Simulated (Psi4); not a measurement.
# GeTe (SMILES [Ge][Te]) at BLYP/def2-TZVP (core potential)

What is the vertical ionisation energy of GeTe at BLYP/def2-TZVP (core potential)? 

Program for the calculation: Psi4 1.11.

2 further runs of the same task are left out: 2 that didn't finish.

### 1 The system as given

GeTe: 2 atoms, total charge 0, spin state singlet. SMILES: `[Ge][Te]`. The bond length is the measured one.

Bond lengths: Ge1–Te2 2.340 Å.

### 2 Energy and gradient at BLYP/def2-TZVP (core potential)

The input, gete.inp:

```
memory 1600 MB

molecule geom {
  0 1
  Ge     0.00000000     0.00000000     0.00000000
  Te     0.00000000     0.00000000     4.42227094
  units bohr
  symmetry c1
}

set puream true
set e_convergence 1e-09
set d_convergence 1e-08
set scf_type pk
set dft_radial_points 99
set dft_spherical_points 590

energy_value, wavefunction = gradient('blyp/def2-TZVP', return_wfn=True)
```

Started as:

```
psi4 -i gete.inp -o gete.out -n 1
```

gete.out:

```text
[...]
    !!!  WARNING: ECP capability is in beta. Please check occupations closely.  !!!
[...]
  Running in c1 symmetry.
[...]
  Nuclear repulsion =  173.666428497933708
[...]
  Multiplicity = 1
[...]
  Nalpha       = 28
  Nbeta        = 28
[...]
    Number of basis functions: 98
[...]
   @RKS iter   1: -2343.18908388949421   -2.86027e+00   3.15936e-02 ADIIS/DIIS
[...]
   @RKS iter  15: -2345.08368504737200   -2.72848e-12   1.39100e-09 DIIS
[...]
    Orbital Energies [Eh]
    ---------------------
    Doubly Occupied:
       1A   -397.205042     2A    -49.207898     3A    -43.832729
       4A    -43.832729     5A    -43.830231     6A     -6.031232
       7A     -5.980339     8A     -4.201914     9A     -4.201914
      10A     -4.201571    11A     -4.201571    12A     -4.201246
      13A     -4.194910    14A     -1.483428    15A     -1.481903
      16A     -1.481903    17A     -1.481739    18A     -1.481739
      19A     -1.111103    20A     -1.111103    21A     -1.106384
      22A     -1.106384    23A     -1.106290    24A     -0.570818
      25A     -0.406553    26A     -0.224318    27A     -0.219333
      28A     -0.219333
[...]
  @RKS Final Energy: -2345.08368504737200
   => Energetics <=
    Nuclear Repulsion Energy =            173.6664284979337083
    One-Electron Energy =               -3707.9475503571948138
    Two-Electron Energy =                1288.9677959031353112
    DFT Exchange-Correlation Energy =     -99.7703590912464904
    Empirical Dispersion Energy =           0.0000000000000000
    VV10 Nonlocal Energy =                  0.0000000000000000
    Total Energy =                      -2345.0836850473720006
[...]
 Multipole Moments:
 ------------------------------------------------------------------------------------
     Multipole            Electronic (a.u.)      Nuclear  (a.u.)        Total (a.u.)
 ------------------------------------------------------------------------------------
 L = 1.  Multiply by 2.5417464519 to convert [e a0] to [Debye]
 Dipole X            :          0.0000001            0.0000000            0.0000001
 Dipole Y            :          0.0000000            0.0000000            0.0000000
 Dipole Z            :         51.2880963          -51.6995702           -0.4114739
 Magnitude           :                                                    0.4114739
[...]
  -Total Gradient:
     Atom            X                  Y                   Z
    ------   -----------------  -----------------  -----------------
       1       -0.000000000017    -0.000000000002     0.016810918958
       2        0.000000000018     0.000000000002    -0.016786203557
[...]
```

It took 17 s on 1 thread of Intel Xeon Platinum 8488C (Sapphire Rapids), shared host; peak memory 0.65 GiB.

### 3 The doublet cation, same level

The input, gete.py:

```python
import psi4

psi4.set_memory(1600000000)
psi4.set_num_threads(1)
psi4.core.set_output_file('output.dat', False)

geom = psi4.geometry("""
1 2
Ge     0.000000     0.000000     0.000000
Te     0.000000     0.000000     2.340165
units angstrom
symmetry c1
no_reorient
no_com
""")

psi4.set_options({
    'basis': 'def2-TZVP',
    'reference': 'uks',
    'puream': True,
    'e_convergence': 1e-09,
    'd_convergence': 1e-08,
    'scf_type': 'pk',
    'dft_radial_points': 99,
    'dft_spherical_points': 590,
    'maxiter': 100,
})

e_tot, wfn = psi4.gradient("BLYP", molecule=geom, return_wfn=True)
psi4.oeprop(wfn, "MULLIKEN_CHARGES", "MAYER_INDICES", "DIPOLE")
print('gradient / Eh bohr^-1')
print(e_tot.np.round(6))
print(f'energy = {wfn.energy():.10f} Eh')
```

Started as:

```
python gete.py
```

output.dat, shortened:

```text
[...]
  Running in c1 symmetry.
[...]
  Nuclear repulsion =  173.666428561473225
[...]
  Multiplicity = 2
[...]
  Nalpha       = 28
  Nbeta        = 27
[...]
    Number of basis functions: 98
[...]
   @UKS iter   1: -2343.18726442935576   -2.85997e+00   3.08308e-02 DIIS/ADIIS
[...]
   @UKS iter  33: -2344.75268614511560   -2.72848e-12   9.99083e-09 DIIS
[...]
   @S^2 Observed:                7.523621310E-01
[...]
  @UKS Final Energy: -2344.75268614511560
   => Energetics <=
    Nuclear Repulsion Energy =            173.6664285614732250
    One-Electron Energy =               -3693.9445165320075830
    Two-Electron Energy =                1275.0749515688441988
    DFT Exchange-Correlation Energy =     -99.5495497434253878
    Empirical Dispersion Energy =           0.0000000000000000
    VV10 Nonlocal Energy =                  0.0000000000000000
    Total Energy =                      -2344.7526861451156037
[...]
  -Total Gradient:
     Atom            X                  Y                   Z
    ------   -----------------  -----------------  -----------------
       1        0.000000000823    -0.000000003942     0.061171196724
       2       -0.000000000822     0.000000003939    -0.061146116414
[...]
 Multipole Moments:
 ------------------------------------------------------------------------------------
     Multipole            Electronic (a.u.)      Nuclear  (a.u.)        Total (a.u.)
 ------------------------------------------------------------------------------------
 L = 1.  Multiply by 2.5417464519 to convert [e a0] to [Debye]
 Dipole X            :          0.0000002            0.0000000            0.0000002
 Dipole Y            :          0.0000003            0.0000000            0.0000003
 Dipole Z            :       -103.9783562          106.1345025            2.1561463
 Magnitude           :                                                    2.1561463
[...]
  Mulliken Charges: (a.u.)
   Center  Symbol    Alpha    Beta     Spin     Total
       1    GE    15.78355 15.64844  0.13512  0.56801
       2    TE    12.21645 11.35156  0.86488  0.43199
   Total alpha = 28.00000, Total beta = 27.00000, Total charge =  1.00000
  Mayer Bond Indices:
  Total Bond Index:
  Irrep: 1 Size: 2 x 2
                 1                   2
[...]
```

The script printed:

```text
gradient / Eh bohr^-1
[[ 0.       -0.        0.061171]
 [-0.        0.       -0.061146]]
energy = -2344.7526861451 Eh
```

It took 25 s on 1 thread of Intel Xeon Platinum 8488C (Sapphire Rapids), shared host; peak memory 0.65 GiB.

### 4 Outcome

Level: BLYP/def2-TZVP (core potential).

| quantity | value |
| --- | --- |
| singlet GeTe: total energy | -2345.08369 Eh |
| singlet GeTe: dipole moment | 1.05 D |
| singlet GeTe: HOMO energy | -5.97 eV |
| singlet GeTe: LUMO energy | -3.10 eV |
| singlet GeTe: HOMO–LUMO gap | 2.87 eV |
| singlet GeTe: largest force on an atom | 0.864 eV/Å |
| doublet cation: total energy | -2344.75269 Eh |
| doublet cation: HOMO energy (highest over α and β) | -12.11 eV |
| doublet cation: LUMO energy (lowest over α and β) | -12.09 eV |
| doublet cation: ⟨S²⟩ | 0.752 |
| doublet cation: largest force on an atom | 3.146 eV/Å |
| vertical ionisation energy (to the doublet cation) | 9.007 eV |

In words: Removing an electron at fixed nuclei costs 9.01 eV (208 kcal/mol). The largest force (singlet GeTe) is 0.86 eV/Å: the shape isn't a stationary point for this species at this level. The negative HOMO energy of the first species, 5.97 eV, lies 3.04 eV below that difference.
